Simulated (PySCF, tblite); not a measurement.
# AlCl₄H₄O₂−, an ion with solvent molecules: infrared bands, interaction energy, NMR shifts and electronic excitations, part 2 of 4

tblite 0.8.0 and PySCF 2.14.0. Atoms count from 0, parts from 1.

## 4. Counterpoise and decomposition: PBE0-D3(BJ)/def2-SVPD

What the job is given:

```
{"job": {"kind": "inter", "xc": "PBE0", "basis": "def2-SVPD", "disp": "d3bj", "pairs": true}, "charge": -1, "multiplicity": 1, "parts": [{"atoms": "0-4", "charge": -1, "multiplicity": 1}, {"atoms": "5-7", "charge": 0, "multiplicity": 1}, {"atoms": "8-10", "charge": 0, "multiplicity": 1}]}
Cl     0.062115    -1.755084    -0.092217
Al     0.031217     0.343095    -0.239527
Cl    -1.959952     1.022880    -0.506600
Cl     1.188211     0.971040    -1.902221
Cl     0.824916     1.200481     1.518376
O     -0.315245     3.899933    -1.151013
H     -1.038570     3.323577    -0.877280
H      0.358632     3.301503    -1.494460
O      0.797979     4.616209     1.359888
H      0.408487     4.556624     0.472425
H      0.908179     3.700521     1.636811
```

Method: PBE0-D3(BJ)/def2-SVPD interaction energy, counterpoise and uncorrected, gas phase.

The log of the run:

```text
part 1, own basis, geometry of the cluster
coarse grid: 8120 points
cycle   1  E = -2082.0296884833  dE =  1.693e-01  |g| = 3.858e-01  |ddm| = 3.257e+00
cycle   2  E = -2082.0463507222  dE = -1.666e-02  |g| = 3.356e-01  |ddm| = 1.193e+00
cycle   3  E = -2082.0747291951  dE = -2.838e-02  |g| = 3.443e-02  |ddm| = 5.022e-01
cycle   4  E = -2082.0750132503  dE = -2.841e-04  |g| = 1.677e-02  |ddm| = 9.796e-02
cycle   5  E = -2082.0751005839  dE = -8.733e-05  |g| = 5.139e-04  |ddm| = 2.733e-02
cycle   6  E = -2082.0751006688  dE = -8.488e-08  |g| = 1.573e-04  |ddm| = 3.711e-03
final grid: 58880 points
cycle   7  E = -2082.2869136058  dE = -9.229e-06  |g| = 2.301e-03  |ddm| = 1.721e-02
cycle   8  E = -2082.2869142061  dE = -6.002e-07  |g| = 1.854e-03  |ddm| = 7.338e-03
cycle   9  E = -2082.2869150675  dE = -8.615e-07  |g| = 7.034e-05  |ddm| = 2.820e-03
cycle  10  E = -2082.2869150686  dE = -1.095e-09  |g| = 4.202e-05  |ddm| = 2.394e-04
cycle  11  E = -2082.2869150691  dE = -5.202e-10  |g| = 6.062e-06  |ddm| = 6.595e-05
converged SCF energy = -2082.2869150691

part 2, own basis, geometry of the cluster
coarse grid: 2328 points
cycle   1  E = -76.2116854607  dE = -2.211e-02  |g| = 5.999e-01  |ddm| = 1.361e+00
cycle   2  E = -76.1127269781  dE =  9.896e-02  |g| = 9.360e-01  |ddm| = 8.625e-01
cycle   3  E = -76.2810258707  dE = -1.683e-01  |g| = 2.891e-02  |ddm| = 5.191e-01
cycle   4  E = -76.2811900620  dE = -1.642e-04  |g| = 4.322e-03  |ddm| = 1.926e-02
cycle   5  E = -76.2811932347  dE = -3.173e-06  |g| = 5.839e-04  |ddm| = 2.455e-03
final grid: 21952 points
cycle   6  E = -76.2956525789  dE = -7.265e-06  |g| = 3.255e-03  |ddm| = 1.167e-02
cycle   7  E = -76.2956503668  dE =  2.212e-06  |g| = 4.753e-03  |ddm| = 4.542e-03
cycle   8  E = -76.2956545017  dE = -4.135e-06  |g| = 6.277e-05  |ddm| = 2.641e-03
cycle   9  E = -76.2956545028  dE = -1.039e-09  |g| = 5.931e-06  |ddm| = 6.095e-05
cycle  10  E = -76.2956545028  dE = -1.123e-11  |g| = 1.679e-06  |ddm| = 6.298e-06
converged SCF energy = -76.2956545028

part 3, own basis, geometry of the cluster
coarse grid: 2328 points
cycle   1  E = -76.2114496289  dE = -2.514e-02  |g| = 5.994e-01  |ddm| = 1.358e+00
cycle   2  E = -76.1115881122  dE =  9.986e-02  |g| = 9.379e-01  |ddm| = 8.636e-01
cycle   3  E = -76.2807986871  dE = -1.692e-01  |g| = 2.899e-02  |ddm| = 5.203e-01
cycle   4  E = -76.2809639010  dE = -1.652e-04  |g| = 4.345e-03  |ddm| = 1.934e-02
cycle   5  E = -76.2809671104  dE = -3.209e-06  |g| = 5.890e-04  |ddm| = 2.471e-03
final grid: 21952 points
cycle   6  E = -76.2955732154  dE = -7.235e-06  |g| = 3.445e-03  |ddm| = 1.141e-02
cycle   7  E = -76.2955706968  dE =  2.519e-06  |g| = 5.047e-03  |ddm| = 4.787e-03
cycle   8  E = -76.2955753646  dE = -4.668e-06  |g| = 6.682e-05  |ddm| = 2.805e-03
cycle   9  E = -76.2955753657  dE = -1.100e-09  |g| = 1.126e-05  |ddm| = 6.145e-05
cycle  10  E = -76.2955753657  dE = -3.018e-11  |g| = 2.182e-06  |ddm| = 1.055e-05
converged SCF energy = -76.2955753657

part 1, own basis, relaxed alone
coarse grid: 8120 points
cycle   1  E = -2082.0297320542  dE =  1.692e-01  |g| = 3.858e-01  |ddm| = 3.257e+00
cycle   2  E = -2082.0464064947  dE = -1.667e-02  |g| = 3.354e-01  |ddm| = 1.193e+00
cycle   3  E = -2082.0747419330  dE = -2.834e-02  |g| = 3.440e-02  |ddm| = 5.018e-01
cycle   4  E = -2082.0750252347  dE = -2.833e-04  |g| = 1.677e-02  |ddm| = 9.788e-02
cycle   5  E = -2082.0751126444  dE = -8.741e-05  |g| = 4.911e-04  |ddm| = 2.733e-02
cycle   6  E = -2082.0751127279  dE = -8.347e-08  |g| = 7.974e-05  |ddm| = 3.693e-03
final grid: 58880 points
cycle   7  E = -2082.2869944258  dE = -9.002e-06  |g| = 2.272e-03  |ddm| = 1.681e-02
cycle   8  E = -2082.2869950310  dE = -6.052e-07  |g| = 1.818e-03  |ddm| = 7.331e-03
cycle   9  E = -2082.2869958598  dE = -8.288e-07  |g| = 5.023e-05  |ddm| = 2.776e-03
cycle  10  E = -2082.2869958603  dE = -5.011e-10  |g| = 3.414e-05  |ddm| = 2.044e-04
cycle  11  E = -2082.2869958606  dE = -3.383e-10  |g| = 5.448e-06  |ddm| = 6.170e-05
converged SCF energy = -2082.2869958606

part 2, own basis, relaxed alone
coarse grid: 2328 points
cycle   1  E = -76.2117494374  dE = -1.649e-02  |g| = 6.007e-01  |ddm| = 1.366e+00
cycle   2  E = -76.1153137358  dE =  9.644e-02  |g| = 9.298e-01  |ddm| = 8.551e-01
cycle   3  E = -76.2808938858  dE = -1.656e-01  |g| = 2.877e-02  |ddm| = 5.134e-01
cycle   4  E = -76.2810565383  dE = -1.627e-04  |g| = 4.251e-03  |ddm| = 1.908e-02
cycle   5  E = -76.2810595875  dE = -3.049e-06  |g| = 5.691e-04  |ddm| = 2.385e-03
final grid: 21952 points
cycle   6  E = -76.2955830583  dE = -7.657e-06  |g| = 3.544e-03  |ddm| = 1.266e-02
cycle   7  E = -76.2955804894  dE =  2.569e-06  |g| = 5.155e-03  |ddm| = 4.960e-03
cycle   8  E = -76.2955853426  dE = -4.853e-06  |g| = 5.829e-05  |ddm| = 2.849e-03
cycle   9  E = -76.2955853435  dE = -9.532e-10  |g| = 7.082e-06  |ddm| = 6.061e-05
converged SCF energy = -76.2955853435

part 3, own basis, relaxed alone: E = -76.2955853435 (as before)

cluster
final grid: 102784 points
cycle   1  E = -2234.9093446864  dE = -1.755e-02  |g| = 5.337e-02  |ddm| = 1.635e+00
cycle   2  E = -2234.9095456967  dE = -2.010e-04  |g| = 5.126e-02  |ddm| = 1.453e-01
cycle   3  E = -2234.9101973900  dE = -6.517e-04  |g| = 9.236e-03  |ddm| = 5.336e-02
cycle   4  E = -2234.9102119886  dE = -1.460e-05  |g| = 2.995e-03  |ddm| = 9.825e-03
cycle   5  E = -2234.9102140045  dE = -2.016e-06  |g| = 6.859e-04  |ddm| = 3.473e-03
cycle   6  E = -2234.9102141048  dE = -1.002e-07  |g| = 2.544e-04  |ddm| = 1.036e-03
cycle   7  E = -2234.9102141190  dE = -1.420e-08  |g| = 4.458e-05  |ddm| = 3.469e-04
cycle   8  E = -2234.9102141194  dE = -3.847e-10  |g| = 1.539e-05  |ddm| = 5.615e-05
converged SCF energy = -2234.9102141194

part 1 in the basis of the cluster
final grid: 102784 points
cycle   1  E = -2082.2890044877  dE = -2.090e-03  |g| = 2.997e-03  |ddm| = 1.395e+00
cycle   2  E = -2082.2890079290  dE = -3.441e-06  |g| = 1.260e-03  |ddm| = 6.249e-02
cycle   3  E = -2082.2890082088  dE = -2.797e-07  |g| = 8.616e-04  |ddm| = 6.187e-03
cycle   4  E = -2082.2890084336  dE = -2.248e-07  |g| = 1.353e-04  |ddm| = 1.747e-03
cycle   5  E = -2082.2890084385  dE = -4.938e-09  |g| = 1.101e-05  |ddm| = 2.187e-04
cycle   6  E = -2082.2890084386  dE = -3.092e-11  |g| = 3.726e-06  |ddm| = 4.099e-05
converged SCF energy = -2082.2890084386

part 2 in the basis of the cluster
final grid: 102784 points
cycle   1  E = -76.2964717515  dE = -8.213e-04  |g| = 1.856e-03  |ddm| = 4.627e-01
cycle   2  E = -76.2964731125  dE = -1.361e-06  |g| = 2.788e-04  |ddm| = 1.552e-02
cycle   3  E = -76.2964731077  dE =  4.868e-09  |g| = 3.622e-04  |ddm| = 1.008e-03
cycle   4  E = -76.2964731315  dE = -2.387e-08  |g| = 2.938e-05  |ddm| = 2.447e-04
cycle   5  E = -76.2964731317  dE = -1.570e-10  |g| = 1.969e-06  |ddm| = 2.178e-05
converged SCF energy = -76.2964731317

part 3 in the basis of the cluster
final grid: 102784 points
cycle   1  E = -76.2960529368  dE = -4.795e-04  |g| = 9.941e-04  |ddm| = 4.853e-01
cycle   2  E = -76.2960533988  dE = -4.620e-07  |g| = 8.246e-05  |ddm| = 1.743e-02
cycle   3  E = -76.2960533999  dE = -1.083e-09  |g| = 9.829e-05  |ddm| = 7.481e-04
cycle   4  E = -76.2960534017  dE = -1.756e-09  |g| = 5.079e-06  |ddm| = 5.950e-05
cycle   5  E = -76.2960534017  dE = -6.480e-12  |g| = 1.442e-06  |ddm| = 8.031e-06
converged SCF energy = -76.2960534017

parts 1 and 2 in the basis of the cluster
final grid: 102784 points
cycle   1  E = -2158.5967661181  dE = -8.048e-03  |g| = 3.430e-02  |ddm| = 1.534e+00
cycle   2  E = -2158.5968724405  dE = -1.063e-04  |g| = 3.051e-02  |ddm| = 1.046e-01
cycle   3  E = -2158.5971418847  dE = -2.694e-04  |g| = 4.130e-03  |ddm| = 4.002e-02
cycle   4  E = -2158.5971453232  dE = -3.439e-06  |g| = 1.629e-03  |ddm| = 6.957e-03
cycle   5  E = -2158.5971459188  dE = -5.956e-07  |g| = 4.535e-04  |ddm| = 2.390e-03
cycle   6  E = -2158.5971459571  dE = -3.826e-08  |g| = 1.411e-04  |ddm| = 5.866e-04
cycle   7  E = -2158.5971459622  dE = -5.081e-09  |g| = 2.262e-05  |ddm| = 2.525e-04
cycle   8  E = -2158.5971459623  dE = -1.446e-10  |g| = 6.169e-06  |ddm| = 4.563e-05
converged SCF energy = -2158.5971459623

parts 1 and 3 in the basis of the cluster
final grid: 102784 points
cycle   1  E = -2158.5955048244  dE = -5.562e-03  |g| = 2.365e-02  |ddm| = 1.492e+00
cycle   2  E = -2158.5955714643  dE = -6.664e-05  |g| = 2.073e-02  |ddm| = 8.551e-02
cycle   3  E = -2158.5956775943  dE = -1.061e-04  |g| = 4.366e-03  |ddm| = 2.216e-02
cycle   4  E = -2158.5956808437  dE = -3.249e-06  |g| = 1.442e-03  |ddm| = 3.803e-03
cycle   5  E = -2158.5956812720  dE = -4.282e-07  |g| = 2.854e-04  |ddm| = 1.630e-03
cycle   6  E = -2158.5956812944  dE = -2.244e-08  |g| = 4.941e-05  |ddm| = 4.669e-04
cycle   7  E = -2158.5956812951  dE = -6.880e-10  |g| = 9.686e-06  |ddm| = 8.468e-05
converged SCF energy = -2158.5956812951

parts 2 and 3 in the basis of the cluster
final grid: 102784 points
cycle   1  E = -152.5981133482  dE = -6.653e-03  |g| = 2.474e-02  |ddm| = 7.171e-01
cycle   2  E = -152.5981373361  dE = -2.399e-05  |g| = 2.647e-02  |ddm| = 6.047e-02
cycle   3  E = -152.5982597854  dE = -1.224e-04  |g| = 5.078e-03  |ddm| = 1.859e-02
cycle   4  E = -152.5982645746  dE = -4.789e-06  |g| = 5.239e-04  |ddm| = 4.170e-03
cycle   5  E = -152.5982646356  dE = -6.106e-08  |g| = 2.825e-04  |ddm| = 1.103e-03
cycle   6  E = -152.5982646501  dE = -1.443e-08  |g| = 4.666e-05  |ddm| = 1.915e-04
cycle   7  E = -152.5982646505  dE = -4.222e-10  |g| = 5.744e-06  |ddm| = 3.588e-05
converged SCF energy = -152.5982646505

Interaction energy (kcal/mol)
  counterpoise      -20.734
  uncorrected       -22.865
  dispersion part    -2.737
  deformation         0.013
  binding           -20.720

Decomposition of the uncorrected value (kcal/mol)
  electrostatic     -27.220
  Pauli              18.654
  orbital           -11.561
  dispersion         -2.737

Charge of each part in the cluster: -0.956 -0.004 -0.040

Pairs (kcal/mol): 1-2 -8.837, 1-3 -7.476, 2-3 -4.008
  two-body sum -20.322, many-body rest -0.412
```

It took 52 s on 1 thread of AMD EPYC 9R45, shared host; peak memory 0.66 GiB.

Contacts at this geometry (a selection, picked against the atoms' radii; other short pairs can be missing):

```
    atoms  distance (Å)  kind (by distance and angle)  angle (°)
  H9···O5          1.90                 hydrogen bond        163
H10···Cl4          2.50                 hydrogen bond        159
 H6···Cl2          2.51                 hydrogen bond        150
 H7···Cl3          2.51                 hydrogen bond        150
```

The decomposition goes in steps from the parts' own densities: electrostatics between them unchanged, then the rise on making their orbitals orthogonal (called Pauli here; it holds the exchange-correlation between the parts too, so it can be small or negative at long range), then orbital relaxation, then the dispersion term. Charges of the parts share the cluster's density out in proportion to the parts' own densities.

The SCF energies in the log hold no dispersion term; the tabulated energies do.

The parts:

```
part                     SMILES  deformation (kcal/mol)  HOMO alone (eV)  charge in the cluster (e)
   1  [Cl][Al-]([Cl])([Cl])[Cl]                    0.05            -4.46                     -0.956
   2                          O                   -0.04            -9.12                     -0.004
   3                          O                    0.01            -9.12                     -0.040
```

A deformation below zero shows that the part was relaxed at another level.

## 5. Shielding tensors: PBE0/pcSseg-1

What the job is given:

```
{"job": {"kind": "nmr", "xc": "PBE0", "basis": "pcSseg-1"}, "charge": -1, "multiplicity": 1, "parts": [{"atoms": "0-4", "charge": -1, "multiplicity": 1}, {"atoms": "5-7", "charge": 0, "multiplicity": 1}, {"atoms": "8-10", "charge": 0, "multiplicity": 1}]}
Cl     0.062115    -1.755084    -0.092217
Al     0.031217     0.343095    -0.239527
Cl    -1.959952     1.022880    -0.506600
Cl     1.188211     0.971040    -1.902221
Cl     0.824916     1.200481     1.518376
O     -0.315245     3.899933    -1.151013
H     -1.038570     3.323577    -0.877280
H      0.358632     3.301503    -1.494460
O      0.797979     4.616209     1.359888
H      0.408487     4.556624     0.472425
H      0.908179     3.700521     1.636811
```

Method: GIAO PBE0/pcSseg-1 NMR shielding, non-relativistic, gas phase.

The log of the run:

```text
coarse grid: 12776 points
cycle   1  E = -2235.2948579012  dE =  2.351e-01  |g| = 9.685e-01  |ddm| = 2.789e+00
cycle   2  E = -2235.2144031772  dE =  8.045e-02  |g| = 1.216e+00  |ddm| = 1.435e+00
cycle   3  E = -2235.4719338924  dE = -2.575e-01  |g| = 8.328e-02  |ddm| = 7.692e-01
cycle   4  E = -2235.4733510050  dE = -1.417e-03  |g| = 2.712e-02  |ddm| = 1.017e-01
cycle   5  E = -2235.4734483941  dE = -9.739e-05  |g| = 6.557e-03  |ddm| = 2.177e-02
cycle   6  E = -2235.4734553292  dE = -6.935e-06  |g| = 2.712e-03  |ddm| = 5.881e-03
final grid: 102784 points
cycle   7  E = -2235.5263844024  dE = -3.826e-05  |g| = 7.992e-03  |ddm| = 1.614e-02
cycle   8  E = -2235.5263786394  dE =  5.763e-06  |g| = 9.362e-03  |ddm| = 9.634e-03
cycle   9  E = -2235.5263926873  dE = -1.405e-05  |g| = 1.119e-03  |ddm| = 5.694e-03
cycle  10  E = -2235.5263928609  dE = -1.736e-07  |g| = 1.718e-04  |ddm| = 7.053e-04
cycle  11  E = -2235.5263928663  dE = -5.401e-09  |g| = 6.004e-05  |ddm| = 1.832e-04
cycle  12  E = -2235.5263928669  dE = -6.012e-10  |g| = 1.421e-05  |ddm| = 4.253e-05
converged SCF energy = -2235.5263928669

GIAO shielding tensors (ppm)
atom      isotropic    diamagn.    paramagn.     s11        s22        s33       span
  0 Cl     944.213    1150.330    -206.118    891.926    893.071   1047.641    155.716
  1 Al     449.756     795.656    -345.900    443.140    446.629    459.500     16.360
  2 Cl     933.861    1151.241    -217.380    878.896    891.339   1031.349    152.453
  3 Cl     933.866    1151.036    -217.170    878.945    891.317   1031.336    152.391
  4 Cl     933.719    1151.823    -218.104    876.414    890.797   1033.944    157.529
  5 O      310.432     388.191     -77.760    271.629    309.842    349.824     78.196
  6 H       29.548      33.208      -3.660     19.331     25.526     43.786     24.454
  7 H       29.553      33.036      -3.483     19.336     25.538     43.784     24.448
  8 O      331.327     388.819     -57.492    282.923    346.283    364.776     81.853
  9 H       27.626      30.840      -3.214     14.936     21.641     46.301     31.365
 10 H       30.420      34.560      -4.141     18.979     25.110     47.170     28.191

== part 1 alone, relaxed ==
coarse grid: 8120 points
cycle   1  E = -2082.7519794393  dE =  2.159e-01  |g| = 4.257e-01  |ddm| = 2.173e+00
cycle   2  E = -2082.7667393873  dE = -1.476e-02  |g| = 4.138e-01  |ddm| = 9.809e-01
cycle   3  E = -2082.8029743428  dE = -3.623e-02  |g| = 4.090e-02  |ddm| = 4.394e-01
cycle   4  E = -2082.8033225135  dE = -3.482e-04  |g| = 1.940e-02  |ddm| = 6.213e-02
cycle   5  E = -2082.8034251261  dE = -1.026e-04  |g| = 8.046e-04  |ddm| = 2.098e-02
cycle   6  E = -2082.8034253175  dE = -1.914e-07  |g| = 8.265e-05  |ddm| = 1.317e-03
final grid: 58880 points
cycle   7  E = -2082.8266606312  dE = -2.455e-05  |g| = 4.654e-03  |ddm| = 9.497e-03
cycle   8  E = -2082.8266614755  dE = -8.443e-07  |g| = 2.469e-03  |ddm| = 4.819e-03
cycle   9  E = -2082.8266621861  dE = -7.106e-07  |g| = 2.735e-04  |ddm| = 2.302e-03
cycle  10  E = -2082.8266622027  dE = -1.652e-08  |g| = 4.883e-05  |ddm| = 3.307e-04
cycle  11  E = -2082.8266622031  dE = -4.356e-10  |g| = 1.357e-05  |ddm| = 5.831e-05
converged SCF energy = -2082.8266622031

GIAO shielding tensors (ppm)
atom      isotropic    diamagn.    paramagn.     s11        s22        s33       span
  0 Cl     943.089    1149.103    -206.015    889.485    889.678   1050.104    160.619
  1 Al     451.461     792.901    -341.440    451.408    451.468    451.507      0.099
  2 Cl     943.077    1149.104    -206.027    889.489    889.638   1050.104    160.615
  3 Cl     942.961    1149.106    -206.145    889.372    889.546   1049.966    160.594
  4 Cl     943.038    1149.104    -206.067    889.437    889.619   1050.057    160.620

== part 2 alone, relaxed ==
coarse grid: 2328 points
cycle   1  E = -76.2434050186  dE = -2.815e-03  |g| = 6.485e-01  |ddm| = 1.204e+00
cycle   2  E = -76.1930486508  dE =  5.036e-02  |g| = 8.514e-01  |ddm| = 7.417e-01
cycle   3  E = -76.3169709307  dE = -1.239e-01  |g| = 2.341e-02  |ddm| = 4.312e-01
cycle   4  E = -76.3170604759  dE = -8.955e-05  |g| = 2.852e-03  |ddm| = 1.038e-02
cycle   5  E = -76.3170616343  dE = -1.158e-06  |g| = 3.159e-04  |ddm| = 1.258e-03
final grid: 21952 points
cycle   6  E = -76.3318735915  dE = -7.179e-06  |g| = 2.953e-03  |ddm| = 6.064e-03
cycle   7  E = -76.3318726678  dE =  9.237e-07  |g| = 3.745e-03  |ddm| = 3.058e-03
cycle   8  E = -76.3318749122  dE = -2.244e-06  |g| = 9.370e-05  |ddm| = 1.747e-03
cycle   9  E = -76.3318749138  dE = -1.592e-09  |g| = 6.045e-06  |ddm| = 5.467e-05
cycle  10  E = -76.3318749138  dE = -7.105e-12  |g| = 1.035e-06  |ddm| = 4.070e-06
converged SCF energy = -76.3318749138

GIAO shielding tensors (ppm)
atom      isotropic    diamagn.    paramagn.     s11        s22        s33       span
  0 O      336.092     384.128     -48.036    311.418    340.236    356.623     45.205
  1 H       30.860      30.793       0.067     23.646     25.079     43.856     20.210
  2 H       30.861      30.794       0.067     23.646     25.079     43.858     20.211
```

Wall time 22 s (1 thread of AMD EPYC 9R45, shared host); peak memory 0.79 GiB.

The references, computed at this level on geometries of the same kind, shield at (ppm): ¹H TMS 31.72, ¹⁷O H2O 336.1, ²⁷Al AlH4- 490.0, ³⁵Cl HCl 950. Their shielding less the atom's gives the shift. The references are single molecules in the gas phase, so shifts against H2O, NH3, PH3, H3PO4 or CFCl3 are not on the usual liquid scales and can be off by tens of ppm. Shifts against hydride references such as AlH4− lie on their own scale. Atoms listed in one row are averaged.

```
   atoms               environment  σ (ppm)  δ (ppm)
      H9     hydrogen on an oxygen    27.63     4.09
  H6, H7     hydrogen on an oxygen    29.55     2.17
     H10     hydrogen on an oxygen    30.42     1.30
     Cl4     chlorine bonded to Al      934       16
Cl2, Cl3     chlorine bonded to Al      934       16
     Cl0     chlorine bonded to Al      944        6
     Al1  aluminium bonded to 4 Cl    449.8     40.2
      O5      oxygen bonded to 2 H    310.4     25.6
      O8      oxygen bonded to 2 H    331.3      4.8
```

The run also stored atomic charges by several schemes (e):

```
   atoms  Mulliken    IAO  Hirshfeld  ESP fit
     Cl0     -0.45  -0.43      -0.30    -0.34
     Al1      0.87   0.80       0.29     0.47
Cl2, Cl3     -0.47  -0.43      -0.26    -0.35
     Cl4     -0.46  -0.42      -0.24    -0.35
      O5     -0.47  -0.69      -0.29    -0.73
      O8     -0.52  -0.76      -0.39    -0.88
```

Mayer bond orders: Cl0–Al1 0.89, Al1–Cl2 0.81, Al1–Cl3 0.81, Al1–Cl4 0.84.

What binding changes (parts relaxed alone, same level, their own basis):

```
atom  σ alone (ppm)  σ in the cluster  shift on binding (ppm)
  O5         336.09            310.43                  +25.66
 Cl4         943.04            933.72                   +9.32
 Cl2         943.08            933.86                   +9.22
 Cl3         942.96            933.87                   +9.10
  O8         336.09            331.33                   +4.76
  H9          30.86             27.63                   +3.23
  H6          30.86             29.55                   +1.31
  H7          30.86             29.55                   +1.31
 H10          30.86             30.42                   +0.44
```

(Continued in part 3 of 4.)
